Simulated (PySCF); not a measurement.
# C2H9NSSi2: the cost of one run

Programs: PySCF 2.14.0, with density-fitted response routines of our own. Each step states its level of theory. These are calculated values for one molecule in the gas phase, unless marked as measured. Atoms are numbered from 0 throughout.

### 1 The molecule as given

15 atoms, charge 0, multiplicity 1; geometry from: GFN2-xTB, normal-mode sample at 600 K. It lies 0.85 eV above the xTB minimum.

Bonds of the start (Å): S0–Si1 2.14, Si1–C2 2.02, C2–C3 1.53, C3–Si4 1.92, Si4–N5 1.72, N5–Si1 1.76, S0–H6 1.42, Si1–H7 1.41, C2–H8 1.13, C2–H9 1.04, C3–H10 1.09, C3–H11 1.08, Si4–H12 1.49, Si4–H13 1.48, N5–H14 0.97.

### 2 NMR shieldings: PBE0/pcSseg-1

What the job is given:

```
{"job": {"kind": "nmr", "xc": "PBE0", "basis": "pcSseg-1"}, "charge": 0, "multiplicity": 1}
S      2.279014     2.132648     0.589670
Si     1.160601     0.305221     0.565020
C      0.387474    -0.313412    -1.196351
C     -0.901696    -1.082915    -0.897745
Si    -1.705744    -0.185812     0.590900
N     -0.386221     0.615639     1.356063
H      2.930601     2.095943    -0.669654
H      2.090540    -0.662617     1.010715
H     -0.017514     0.636971    -1.662837
H      1.088837    -0.752070    -1.822270
H     -0.596884    -2.107379    -0.699493
H     -1.421469    -1.328496    -1.811114
H     -2.616214    -0.981990     1.462345
H     -2.447560     0.923576    -0.050441
H     -0.330054     0.923974     2.272725
```

Level: GIAO PBE0/pcSseg-1 NMR shielding, non-relativistic, gas phase.

Command:

```bash
$ OMP_NUM_THREADS=1 python probes_run.py task.json out
```

This one command runs all jobs of the session in turn.

Q: Estimate the wall time and peak memory of this first job on 1 thread of Arm Neoverse V1, shared host.

About 21 s, with a peak of 0.75 GiB.
